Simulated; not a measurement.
# Zn3B2: one candidate structure, part 2 of 4

Aim: relax Zn3B2 from this start, tetradymite type (R-3m, No. 166), and see where it ends.

DFT PBE, scalar-relativistic, plane waves, PAW. Earlier steps stand in the parts before.

**3. Coarse relaxation**

Input file input.yaml:

```yaml
crystal:
  lattice:
    - [1.516058421, 0.8752967375, 7.0276998106]
    - [-1.516058421, 0.8752967375, 7.0276998106]
    - [0.0, -1.7505934749, 7.0276998106]
  atoms:
    - { symbol: Zn, position: [0.0, 0.0, 0.0] }
    - { symbol: Zn, position: [0.2095, 0.2095, 0.2095] }
    - { symbol: Zn, position: [0.7905, 0.7905, 0.7905] }
    - { symbol: B, position: [0.4, 0.4, 0.4] }
    - { symbol: B, position: [0.6, 0.6, 0.6] }
basis:
  ecutwfc: 420
kpoints:
  mp_grid: { grid: [6, 6, 6] }
hamiltonian:
  xc: pbe
scf:
  occupations: { method: gaussian, width: 0.1 }
  lower_state_search: "off"
output:
  forces: true
  stress: true
  eigenvalues: true
relax:
  adjacent_minimum: "off"
  f_tol: 0.04
  max_steps: 70
  cell: { stress_tol: 0.4 }
```

Run with:

```sh
> dft run input.yaml --threads 1 --pin off --max-ram 2560MiB --backend cpu --events-out ev --progress --plain --runs-dir out
```

Standard output:

```text
Warning: RAYON_NUM_THREADS=1 ignored (pool sized by the plan → 1); use --threads N
basis.fft_grid_basis auto: the FFT boxes are laid along the combinations [[1, 0, -1], [0, 1, -1], [0, 0, 1]] of the cell's own vectors, 3.032, 3.032 and 7.242 Å long. The dense box has 24×24×50 points. Along the cell's own vectors, as sized, it would have 50×50×50, 4.34 times as many. Of the 12 symmetry operations that the crystal satisfies within crystal.symmetry.tolerance (time reversal apart; of a slab, those that keep its plane) the dense box along the cell's own vectors carries 12, and the one as laid loses 8 of those. basis.fft_grid_basis: typed keeps the cell's own vectors: state it where this run's energies or levels are differenced outside the engine with another run's, or held beside a run that keeps those vectors.
Engine: dft, aarch64-unknown-linux-gnu
Pseudopotentials: kind: paw
Pseudopotential: Zn, paw, valence charge 12, recommended cutoff 420 eV (normal), Zn.paw
Pseudopotential: B, paw, valence charge 3, recommended cutoff 420 eV (normal), B.paw
Functional definition: PBE
  parameter kappa = 0.804
  parameter beta = 0.06672455060314922
  exchange = pbe_x(kappa = kappa, mu = beta*pi^2/3)
  correlation = pbe_c(beta = beta)
Crystal: 5 atoms, lattice volume = 55.955 Å³
Basis set: ecut = 420 eV, 1097 PW (Γ), FFT grids on a1−a3, a2−a3, a3, exchange–correlation on 48×48×100 points (8 copies of the dense FFT grid, shifted against one another)
Bands: 26, of which v1, the nominal top of the filled ones, is band 21 counted from 1 (20 counted from 0)
Symmetry: 12 space group operations
Space group: R-3m (ITA 166), of the structure as read, at distance tolerance 3.8e-5 Å
k-points: 32 of 216
Non-local potential: Zn, projectors of the file, l = 0: 2, l = 1: 2, l = 2: 3, l = 3: 1
Non-local potential: B, projectors of the file, l = 0: 2, l = 1: 2, l = 2: 1
PAW form: soft (Blöchl's): semilocal exchange-correlation on the pseudo side does not see the compensation charge
PAW one-centre angular grid: Zn, 590 points (default); XC on 64 Gauss nodes
PAW one-centre angular grid: B, 110 points (default); XC on 64 Gauss nodes
Initial density: superposition of atomic densities (neutral atoms: chi_scale 0, normalization atom), corrected by the library's trained network
Initial wavefunctions: pseudopotential atomic-orbital guess
Functional: x = pbe(κ = 0.804, μ = 0.2195149727645171), c = pbe(β = 0.06672455060314922)
SCF iter   1: F=—  HF=-10263.878472 eV  |F-HF|=—  |Δ(HF+E_count)|=         —  Δρ=2.61e-3  dr2=2.83e-3  ethr=1.77e-3  ⟨swp⟩=5.6  Hψ=3466  notcnv=0
preconditioner: auto → Kerker (q_TF=auto, 2.601 Å⁻¹)  [metal: Δε(μ)=0.073 eV  Ē_g=10.095 eV  σ=0.100 eV  W_gap=0.38  n_scr=16 (ndim 8)  ℏωp=32.2 eV  f_vac=0.000  D(μ)=2.61/eV (n_scr^D=30)]
SCF iter   2: F=—  HF=-10263.879270 eV  |F-HF|=—  |Δ(HF+E_count)|=   7.98e-4  Δρ=1.24e-3  dr2=8.61e-4  ethr=6.74e-6  ⟨swp⟩=2.0  Hψ=1618  notcnv=0
SCF iter   3: F=—  HF=-10263.879281 eV  |F-HF|=—  |Δ(HF+E_count)|=   1.11e-5  Δρ=1.02e-3  dr2=3.35e-4  ethr=2.05e-6  ⟨swp⟩=2.0  Hψ=1460  notcnv=0
SCF iter   4: F=—  HF=-10263.879184 eV  |F-HF|=—  |Δ(HF+E_count)|=   9.71e-5  Δρ=1.77e-4  dr2=2.00e-5  ethr=7.98e-7  ⟨swp⟩=2.0  Hψ=1333  notcnv=0
SCF iter   5: F=—  HF=-10263.879184 eV  |F-HF|=—  |Δ(HF+E_count)|=   2.36e-8  Δρ=1.09e-4  dr2=7.37e-6  ethr=4.75e-8  ⟨swp⟩=2.0  Hψ=1459  notcnv=0
SCF iter   6: F=—  HF=-10263.879183 eV  |F-HF|=—  |Δ(HF+E_count)|=   1.27e-6  Δρ=5.29e-5  dr2=1.33e-6  ethr=1.75e-8  ⟨swp⟩=2.0  Hψ=1398  notcnv=0
SCF iter   7: F=—  HF=-10263.879182 eV  |F-HF|=—  |Δ(HF+E_count)|=   2.67e-7  Δρ=2.68e-5  dr2=3.16e-7  ethr=3.17e-9  ⟨swp⟩=2.0  Hψ=1433  notcnv=0
SCF iter   8: F=-10263.879182 eV  HF=-10263.879182 eV  |F-HF|=4.08e-8  |Δ(HF+E_count)|=   5.36e-8  Δρ=7.99e-6  dr2=4.63e-8  ethr=2.38e-10  ⟨swp⟩=6.6  Hψ=3370  notcnv=0
SCF 1 converged in 8 iterations: F = -10263.879182 eV  dr2 = 4.63e-8
relax step   1: F+E_penalty+E_count = -10263.87918220 eV  Δ(F+E_penalty+E_count) = +0.000e0 eV  max|allowed force component| = 6.105e-1 eV/Å  Δτ_max = 0.0000 Å  P = +16.441 GPa  Ω = 55.955 Å³  (8 SCF iters, dr2 threshold 1.00e-7 eV, accepted)
Crystal: 5 atoms, lattice volume = 60.179 Å³
Basis set: ecut = 420 eV, 1139 PW (Γ), FFT grids on a1−a3, a2−a3, a3, exchange–correlation on 48×48×100 points (8 copies of the dense FFT grid, shifted against one another)
Initial density: handed on by an earlier stage of this run
Initial wavefunctions: those handed on with the density
iter 1 solved again at ethr=2.50e-4 eV; its pass at ethr=3.10e-3 eV (dr2=1.05e-1 eV) is discarded
SCF iter   1: F=—  HF=-10264.248116 eV  |F-HF|=—  |Δ(HF+E_count)|=         —  Δρ=1.35e-2  dr2=1.08e-1  ethr=2.50e-4  ⟨swp⟩=1.0  Hψ=5010  notcnv=0
preconditioner: auto → Kerker (q_TF=auto, 2.570 Å⁻¹)  [metal: Δε(μ)=0.037 eV  Ē_g=9.865 eV  σ=0.100 eV  W_gap=0.20  n_scr=16 (ndim 8)  ℏωp=31.0 eV  f_vac=0.000  D(μ)=1.57/eV (n_scr^D=4)]
SCF iter   2: F=—  HF=-10264.224331 eV  |F-HF|=—  |Δ(HF+E_count)|=   2.38e-2  Δρ=3.42e-3  dr2=9.31e-3  ethr=2.50e-4  ⟨swp⟩=2.0  Hψ=1615  notcnv=0
SCF iter   3: F=—  HF=-10264.218180 eV  |F-HF|=—  |Δ(HF+E_count)|=   6.15e-3  Δρ=3.19e-3  dr2=7.11e-3  ethr=2.22e-5  ⟨swp⟩=2.0  Hψ=1649  notcnv=0
SCF iter   4: F=—  HF=-10264.215989 eV  |F-HF|=—  |Δ(HF+E_count)|=   2.19e-3  Δρ=7.33e-4  dr2=5.04e-4  ethr=1.69e-5  ⟨swp⟩=2.0  Hψ=1407  notcnv=0
SCF iter   5: F=—  HF=-10264.216139 eV  |F-HF|=—  |Δ(HF+E_count)|=   1.50e-4  Δρ=2.67e-4  dr2=5.81e-5  ethr=1.20e-6  ⟨swp⟩=2.0  Hψ=1358  notcnv=0
SCF iter   6: F=—  HF=-10264.216131 eV  |F-HF|=—  |Δ(HF+E_count)|=   8.39e-6  Δρ=2.01e-4  dr2=1.25e-5  ethr=1.38e-7  ⟨swp⟩=2.0  Hψ=1437  notcnv=0
SCF iter   7: F=—  HF=-10264.216126 eV  |F-HF|=—  |Δ(HF+E_count)|=   5.18e-6  Δρ=6.74e-5  dr2=4.91e-6  ethr=2.97e-8  ⟨swp⟩=2.0  Hψ=1435  notcnv=0
SCF iter   8: F=—  HF=-10264.216126 eV  |F-HF|=—  |Δ(HF+E_count)|=   2.96e-7  Δρ=2.07e-5  dr2=6.57e-7  ethr=1.17e-8  ⟨swp⟩=2.2  Hψ=1245  notcnv=0
SCF iter   9: F=-10264.216125 eV  HF=-10264.216125 eV  |F-HF|=1.64e-8  |Δ(HF+E_count)|=   5.87e-8  Δρ=4.47e-6  dr2=2.24e-8  ethr=1.19e-9  ⟨swp⟩=7.7  Hψ=3551  notcnv=0
SCF 2 converged in 9 iterations: F = -10264.216125 eV  dr2 = 2.24e-8
relax step   2: F+E_penalty+E_count = -10264.21612543 eV  Δ(F+E_penalty+E_count) = -3.369e-1 eV  max|allowed force component| = 3.242e-1 eV/Å  Δτ_max = 0.0376 Å  P = +6.374 GPa  Ω = 60.179 Å³  energy of the carried Pulay correction = -4.753e-3 eV  (9 SCF iters, dr2 threshold 5.00e-7 eV, accepted)
Crystal: 5 atoms, lattice volume = 63.224 Å³
Basis set: ecut = 420 eV, 1243 PW (Γ), FFT grids on a1−a3, a2−a3, a3, exchange–correlation on 48×48×100 points (8 copies of the dense FFT grid, shifted against one another)
iter 1 solved again at ethr=1.12e-4 eV; its pass at ethr=3.10e-3 eV (dr2=4.69e-2 eV) is discarded
SCF iter   1: F=—  HF=-10264.329006 eV  |F-HF|=—  |Δ(HF+E_count)|=         —  Δρ=8.69e-3  dr2=4.77e-2  ethr=1.12e-4  ⟨swp⟩=1.6  Hψ=5282  notcnv=0
preconditioner: auto → Kerker (q_TF=auto, 2.549 Å⁻¹)  [metal: Δε(μ)=0.051 eV  Ē_g=9.550 eV  σ=0.100 eV  W_gap=0.27  n_scr=16 (ndim 8)  ℏωp=30.3 eV  f_vac=0.000  D(μ)=1.76/eV (n_scr^D=4)]
SCF iter   2: F=—  HF=-10264.318646 eV  |F-HF|=—  |Δ(HF+E_count)|=   1.04e-2  Δρ=2.33e-3  dr2=5.41e-3  ethr=1.12e-4  ⟨swp⟩=2.0  Hψ=1565  notcnv=0
SCF iter   3: F=—  HF=-10264.316060 eV  |F-HF|=—  |Δ(HF+E_count)|=   2.59e-3  Δρ=2.06e-3  dr2=3.25e-3  ethr=1.29e-5  ⟨swp⟩=2.0  Hψ=1480  notcnv=0
SCF iter   4: F=—  HF=-10264.315121 eV  |F-HF|=—  |Δ(HF+E_count)|=   9.39e-4  Δρ=5.14e-4  dr2=3.42e-4  ethr=7.74e-6  ⟨swp⟩=2.0  Hψ=1399  notcnv=0
SCF iter   5: F=—  HF=-10264.315150 eV  |F-HF|=—  |Δ(HF+E_count)|=   2.91e-5  Δρ=1.47e-4  dr2=2.99e-5  ethr=8.14e-7  ⟨swp⟩=2.4  Hψ=1526  notcnv=0
SCF iter   6: F=—  HF=-10264.315150 eV  |F-HF|=—  |Δ(HF+E_count)|=   1.41e-7  Δρ=1.86e-4  dr2=1.19e-5  ethr=7.13e-8  ⟨swp⟩=2.0  Hψ=1455  notcnv=0
SCF iter   7: F=—  HF=-10264.315144 eV  |F-HF|=—  |Δ(HF+E_count)|=   6.09e-6  Δρ=4.25e-5  dr2=1.16e-6  ethr=2.83e-8  ⟨swp⟩=2.0  Hψ=1430  notcnv=0
SCF iter   8: F=-10264.315144 eV  HF=-10264.315144 eV  |F-HF|=1.82e-7  |Δ(HF+E_count)|=   2.32e-7  Δρ=1.39e-5  dr2=2.51e-7  ethr=1.19e-9  ⟨swp⟩=7.8  Hψ=4091  notcnv=0
SCF 3 converged in 8 iterations: F = -10264.315144 eV  dr2 = 2.51e-7
relax step   3: F+E_penalty+E_count = -10264.31514413 eV  Δ(F+E_penalty+E_count) = -9.902e-2 eV  max|allowed force component| = 1.677e-1 eV/Å  Δτ_max = 0.0396 Å  P = +1.161 GPa  Ω = 63.224 Å³  energy of the carried Pulay correction = -7.970e-3 eV  (8 SCF iters, dr2 threshold 5.00e-7 eV, accepted)
Crystal: 5 atoms, lattice volume = 64.130 Å³
Basis set: ecut = 420 eV, 1279 PW (Γ), FFT grids on a1−a3, a2−a3, a3, exchange–correlation on 48×48×100 points (8 copies of the dense FFT grid, shifted against one another)
iter 1 solved again at ethr=1.41e-5 eV; its pass at ethr=3.10e-3 eV (dr2=5.91e-3 eV) is discarded
SCF iter   1: F=—  HF=-10264.329834 eV  |F-HF|=—  |Δ(HF+E_count)|=         —  Δρ=3.19e-3  dr2=5.77e-3  ethr=1.41e-5  ⟨swp⟩=2.0  Hψ=4889  notcnv=0
preconditioner: auto → none  [insulator: Δε(μ)=0.106 eV  Ē_g=9.407 eV  σ=0.100 eV  W_gap=0.54  n_scr=16 (ndim 8)  ℏωp=30.1 eV  f_vac=0.000  D(μ)=1.96/eV (n_scr^D=10)  ε∞_Penn≈11.2]
SCF iter   2: F=—  HF=-10264.328236 eV  |F-HF|=—  |Δ(HF+E_count)|=   1.60e-3  Δρ=6.82e-4  dr2=2.15e-4  ethr=1.37e-5  ⟨swp⟩=2.0  Hψ=1448  notcnv=0
SCF iter   3: F=—  HF=-10264.328164 eV  |F-HF|=—  |Δ(HF+E_count)|=   7.20e-5  Δρ=4.93e-4  dr2=2.32e-4  ethr=5.11e-7  ⟨swp⟩=2.0  Hψ=1472  notcnv=0
SCF iter   4: F=—  HF=-10264.328148 eV  |F-HF|=—  |Δ(HF+E_count)|=   1.63e-5  Δρ=3.05e-4  dr2=1.38e-4  ethr=5.11e-7  ⟨swp⟩=2.3  Hψ=1134  notcnv=0
SCF iter   5: F=—  HF=-10264.328134 eV  |F-HF|=—  |Δ(HF+E_count)|=   1.34e-5  Δρ=1.33e-4  dr2=2.92e-5  ethr=3.30e-7  ⟨swp⟩=1.0  Hψ=833  notcnv=0
SCF iter   6: F=—  HF=-10264.328130 eV  |F-HF|=—  |Δ(HF+E_count)|=   3.87e-6  Δρ=4.57e-5  dr2=2.36e-6  ethr=6.96e-8  ⟨swp⟩=1.9  Hψ=1021  notcnv=0
SCF iter   7: F=-10264.328130 eV  HF=-10264.328130 eV  |F-HF|=8.62e-8  |Δ(HF+E_count)|=   1.97e-8  Δρ=9.51e-6  dr2=9.02e-8  ethr=1.19e-9  ⟨swp⟩=6.3  Hψ=4156  notcnv=0
SCF 4 converged in 7 iterations: F = -10264.328130 eV  dr2 = 9.02e-8
relax step   4: F+E_penalty+E_count = -10264.32813037 eV  Δ(F+E_penalty+E_count) = -1.299e-2 eV  max|allowed force component| = 8.877e-2 eV/Å  Δτ_max = 0.0283 Å  P = -0.014 GPa  Ω = 64.130 Å³  energy of the carried Pulay correction = -8.897e-3 eV  (7 SCF iters, dr2 threshold 5.00e-7 eV, accepted)
Crystal: 5 atoms, lattice volume = 64.076 Å³
Basis set: ecut = 420 eV, 1255 PW (Γ), FFT grids on a1−a3, a2−a3, a3, exchange–correlation on 48×48×100 points (8 copies of the dense FFT grid, shifted against one another)
iter 1 solved again at ethr=1.03e-5 eV; its pass at ethr=3.10e-3 eV (dr2=4.32e-3 eV) is discarded
SCF iter   1: F=—  HF=-10264.332769 eV  |F-HF|=—  |Δ(HF+E_count)|=         —  Δρ=2.76e-3  dr2=4.31e-3  ethr=1.03e-5  ⟨swp⟩=2.0  Hψ=4417  notcnv=0
preconditioner: auto → Kerker (q_TF=auto, 2.543 Å⁻¹)  [metal: Δε(μ)=0.046 eV  Ē_g=9.378 eV  σ=0.100 eV  W_gap=0.25  n_scr=16 (ndim 8)  ℏωp=30.1 eV  f_vac=0.000  D(μ)=2.20/eV (n_scr^D=16)]
SCF iter   2: F=—  HF=-10264.332009 eV  |F-HF|=—  |Δ(HF+E_count)|=   7.60e-4  Δρ=1.03e-3  dr2=1.44e-3  ethr=1.03e-5  ⟨swp⟩=2.2  Hψ=1371  notcnv=0
SCF iter   3: F=—  HF=-10264.331705 eV  |F-HF|=—  |Δ(HF+E_count)|=   3.03e-4  Δρ=9.33e-4  dr2=5.32e-4  ethr=3.43e-6  ⟨swp⟩=2.0  Hψ=1400  notcnv=0
SCF iter   4: F=—  HF=-10264.331548 eV  |F-HF|=—  |Δ(HF+E_count)|=   1.57e-4  Δρ=2.70e-4  dr2=7.05e-5  ethr=1.27e-6  ⟨swp⟩=2.0  Hψ=1454  notcnv=0
SCF iter   5: F=—  HF=-10264.331547 eV  |F-HF|=—  |Δ(HF+E_count)|=   1.77e-6  Δρ=1.20e-4  dr2=7.48e-6  ethr=1.68e-7  ⟨swp⟩=2.5  Hψ=1527  notcnv=0
SCF iter   6: F=—  HF=-10264.331543 eV  |F-HF|=—  |Δ(HF+E_count)|=   3.21e-6  Δρ=3.66e-5  dr2=8.29e-7  ethr=1.78e-8  ⟨swp⟩=2.0  Hψ=1459  notcnv=0
SCF iter   7: F=-10264.331544 eV  HF=-10264.331544 eV  |F-HF|=1.39e-8  |Δ(HF+E_count)|=   2.65e-7  Δρ=1.38e-5  dr2=1.20e-7  ethr=1.17e-9  ⟨swp⟩=7.1  Hψ=4488  notcnv=0
SCF 5 converged in 7 iterations: F = -10264.331544 eV  dr2 = 1.20e-7
relax step   5: F+E_penalty+E_count = -10264.33154374 eV  Δ(F+E_penalty+E_count) = -3.413e-3 eV  max|allowed force component| = 3.785e-2 eV/Å  Δτ_max = 0.0286 Å  P = +0.072 GPa  Ω = 64.076 Å³  energy of the carried Pulay correction = -8.841e-3 eV  (7 SCF iters, dr2 threshold 4.92e-7 eV, accepted)
Basis set: ecut = 420 eV, 1255 PW (Γ), FFT grids on a1−a3, a2−a3, a3, exchange–correlation on 48×48×108 points (8 copies of the dense FFT grid, shifted against one another)
Initial wavefunctions: pseudopotential atomic-orbital guess (no wavefunctions were taken with the density)
iter 1 solved again at ethr=1.17e-7 eV; its pass at ethr=3.10e-3 eV (dr2=4.93e-5 eV) is discarded
SCF iter   1: F=—  HF=-10264.338253 eV  |F-HF|=—  |Δ(HF+E_count)|=         —  Δρ=1.26e-3  dr2=3.19e-5  ethr=1.17e-7  ⟨swp⟩=3.0  Hψ=5864  notcnv=0
preconditioner: auto → Kerker (q_TF=auto, 2.543 Å⁻¹)  [metal: Δε(μ)=0.057 eV  Ē_g=9.376 eV  σ=0.100 eV  W_gap=0.31  n_scr=16 (ndim 8)  ℏωp=30.1 eV  f_vac=0.000  D(μ)=2.20/eV (n_scr^D=16)]
SCF iter   2: F=—  HF=-10264.341191 eV  |F-HF|=—  |Δ(HF+E_count)|=   2.94e-3  Δρ=6.86e-4  dr2=2.73e-5  ethr=7.61e-8  ⟨swp⟩=2.0  Hψ=1457  notcnv=0
SCF iter   3: F=—  HF=-10264.342047 eV  |F-HF|=—  |Δ(HF+E_count)|=   8.56e-4  Δρ=2.53e-4  dr2=1.33e-6  ethr=6.49e-8  ⟨swp⟩=2.0  Hψ=1290  notcnv=0
SCF iter   4: F=—  HF=-10264.342199 eV  |F-HF|=—  |Δ(HF+E_count)|=   1.52e-4  Δρ=1.58e-5  dr2=6.14e-8  ethr=3.18e-9  ⟨swp⟩=2.0  Hψ=1494  notcnv=0
SCF iter   5: F=—  HF=-10264.342199 eV  |F-HF|=—  |Δ(HF+E_count)|=   4.21e-7  Δρ=1.26e-5  dr2=4.50e-8  ethr=1.46e-10  ⟨swp⟩=2.0  Hψ=1472  notcnv=0
SCF iter   6: F=—  HF=-10264.342199 eV  |F-HF|=—  |Δ(HF+E_count)|=   5.58e-8  Δρ=8.81e-6  dr2=1.66e-8  ethr=1.07e-10  ⟨swp⟩=2.0  Hψ=1468  notcnv=0
SCF iter   7: F=-10264.342199 eV  HF=-10264.342199 eV  |F-HF|=1.07e-8  |Δ(HF+E_count)|=   7.12e-8  Δρ=2.51e-6  dr2=1.16e-9  ethr=7.62e-12  ⟨swp⟩=3.2  Hψ=3593  notcnv=0
SCF 6 converged in 7 iterations: F = -10264.342199 eV  dr2 = 1.16e-9
relax step   6: F+E_penalty+E_count = -10264.34219918 eV  Δ(F+E_penalty+E_count) = -1.066e-2 eV  max|allowed force component| = 3.031e-2 eV/Å  Δτ_max = 0.0000 Å  P = +0.154 GPa  Ω = 64.076 Å³  stress off target by 3.38e-1 GPa  SCF on the basis re-selected at this cell (its energy is not comparable with the rows above)  (7 SCF iters)
basis re-selected at this cell: Δ(F+E_penalty+E_count) = -1.066e-2 eV, ΔP = +0.082 GPa vs the last step (what re-selecting the basis moved, of the pressure what is left beyond the Pulay correction that the steps carried, after the strain that the cell walked since its last selection, with what the two solves' SCF thresholds leave and, on support functions, any second-order correction that the steps lacked; it is no measure of the basis error at this ecutwfc). The dense FFT grid was sized anew with the basis: this SCF ran on 24×24×54 points, the steps before it on 24×24×50, so part of this shift can come from that change (see relax.cell in the input reference). This SCF's stress stands 3.38e-1 GPa from its target on what of the cell is left free (relax.cell.stress_tol is 4.00e-1 GPa) and its largest allowed force component is 3.03e-2 eV/Å (relax.f_tol is 4.00e-2 eV/Å): within both
SCF converged after 7 iterations
Free energy (F): -10264.342199 eV
Harris-Foulkes:  -10264.342199 eV  (|F-HF|=1.07e-8)
Internal energy: -10264.331184 eV  (E = F + TS)
E sigma→0 (E₀):  -10264.336691 eV
Entropy (-TS):   -0.011015 eV (-2.203 meV/atom)
Fermi energy:    9.506646 eV
--- Per-component energies (eV) ---
  E_band       = 131.728682
  E_kinetic    = 476.437757
  E_local      = -4945.440463  (includes V_loc(G=0)·N_el)
  E_nonlocal   = 1855.236686
  E_hartree    = 2074.142309
  E_xc         = -474.191947
  E_vxc        = -229.947097  (∫ρ·V_xc dr)
  E_paw        = -5627.078896  (= ΣΔE_a)
  E_vpaw       = -1172.843012  (= ΣTr[D̂ρ^β])
  E_aug_tail   = -0.001039  (compensation charges beyond the density's cutoff)
  E_ewald      = -3623.435591
  E_smearing   = -0.011015  (= −TS)
  E_closure    = -0.000000  (closes the sum)
  Σ components = -10264.342199   (vs F -10264.342199, Δ=0.00e0)
--- Forces (eV/Å), atoms counted from 1 ---
  atom   1  Zn    -0.00000000     0.00000000    -0.00000000
  atom   2  Zn     0.00000000    -0.00000000    -0.03031083
  atom   3  Zn    -0.00000000     0.00000000     0.03031083
  atom   4  B      0.00000000    -0.00000000    -0.01152632
  atom   5  B     -0.00000000     0.00000000     0.01152632
  max |Σ_I F_I| component: 4.63e-18 eV/Å
--- Stress (GPa, compression-positive) ---
        0.061729      -0.000000       0.000000
       -0.000000       0.061729       0.000000
        0.000000       0.000000       0.337770
  P = ⅓ Tr σ = 0.1537 GPa (1.537 kbar)
--- Band table (eV; the first three rows and the last of 32) ---
  k-point 0: bands = ["-1.9085", "0.1360", "1.3862", "2.0461", "2.0461", "2.1109", "2.2796", "2.2796", "2.3032", "2.3032", "2.3621", "2.4046", "2.4046", "2.5796", "2.5796", "2.6125", "2.6125", "2.9604", "8.8318", "8.8781", "12.7034", "12.7034", "12.9791", "12.9791", "18.0416", "18.9355"]
  k-point 1: bands = ["-1.4064", "0.3977", "1.7408", "2.0077", "2.1245", "2.1580", "2.1921", "2.2211", "2.2269", "2.3092", "2.3723", "2.4454", "2.4527", "2.4893", "2.5951", "2.6374", "2.7257", "3.3317", "8.8619", "9.7154", "10.5158", "11.5520", "11.7088", "12.7092", "16.2579", "17.5991"]
  k-point 2: bands = ["-0.0242", "0.8131", "1.8717", "1.9554", "2.0786", "2.0791", "2.1593", "2.2117", "2.3047", "2.4105", "2.5284", "2.5353", "2.5759", "2.6150", "2.6776", "2.7311", "3.3724", "4.6520", "6.7886", "8.4002", "10.0703", "10.2816", "10.5512", "11.8172", "13.1200", "15.9839"]
  k-point 31: bands = ["-1.6581", "-0.6402", "1.6260", "2.1204", "2.1204", "2.1512", "2.1512", "2.2340", "2.3042", "2.3042", "2.3464", "2.4798", "2.4798", "2.5355", "2.5355", "2.6349", "2.6349", "4.5983", "5.2311", "11.7613", "12.6928", "12.6928", "12.9970", "12.9970", "17.0087", "18.7606"]
--- Relaxed structure (5 steps of the walk, 5 accepted, 1 SCFs on fresh bases) ---
  F+E_penalty+E_count = -10264.34219918 eV   max|allowed force component| = 3.031e-2 eV/Å   (the final SCF, on the basis selected at the relaxed cell)
  cell:  # Å, volume = 64.0755 Å³
    - [1.5845074984024605, 0.9148158307531133, 7.367375955800371]
    - [-1.5845074984024605, 0.9148158307531133, 7.367375955800371]
    - [-1.450607055807359e-32, -1.8296316614538097, 7.36737595580688]
  atoms:
    - { symbol: Zn, position: [-3.291211487471878e-20, -3.291211487471867e-20, -3.291211487133265e-20] }
    - { symbol: Zn, position: [0.21462138815534487, 0.21462138815534487, 0.2146213881553449] }
    - { symbol: Zn, position: [0.7853786118446553, 0.7853786118446553, 0.7853786118446554] }
    - { symbol: B, position: [0.39390254231780647, 0.39390254231780647, 0.3939025423178065] }
    - { symbol: B, position: [0.6060974576821938, 0.6060974576821938, 0.6060974576821938] }
```

Wall time 22 s (1 thread of Arm Neoverse V1, shared host); peak memory 0.35 GiB.

Relaxation path:

```
step  E - E(step 1) (eV/cell)  largest force component (eV/Å)  pressure (GPa)  volume (Å³)
   1                   0.0000                          0.6105           16.44        55.95
   2                  -0.3369                          0.3242            6.37        60.18
   3                  -0.4360                          0.1677            1.16        63.22
   4                  -0.4489                          0.0888           -0.01        64.13
   5                  -0.4524                          0.0379            0.07        64.08
   6                  -0.4630                          0.0303            0.15        64.08
```

Step 1 is the start. Step 6 repeats the geometry before it on a plane-wave basis chosen anew for that cell, so its energy need not be comparable with the rows above.

Lengths and angles in the start's conventional setting:

|  | before | after | change |
| --- | --- | --- | --- |
| a (Å) | 3.032 | 3.169 | +4.5 % |
| b (Å) | 3.032 | 3.169 | +4.5 % |
| c (Å) | 21.083 | 22.102 | +4.8 % |
| volume (Å³/atom) | 11.19 | 12.82 | +14.5 % |
| shortest distance (Å) | 2.125 | 2.236 | +5.2 % |
| space group (0.01 Å) | R-3m | R-3m | same |

Forces and stress were held to the start's 12 operations: a distortion of lower symmetry was not tested.

(Continued in part 3 of 4.)
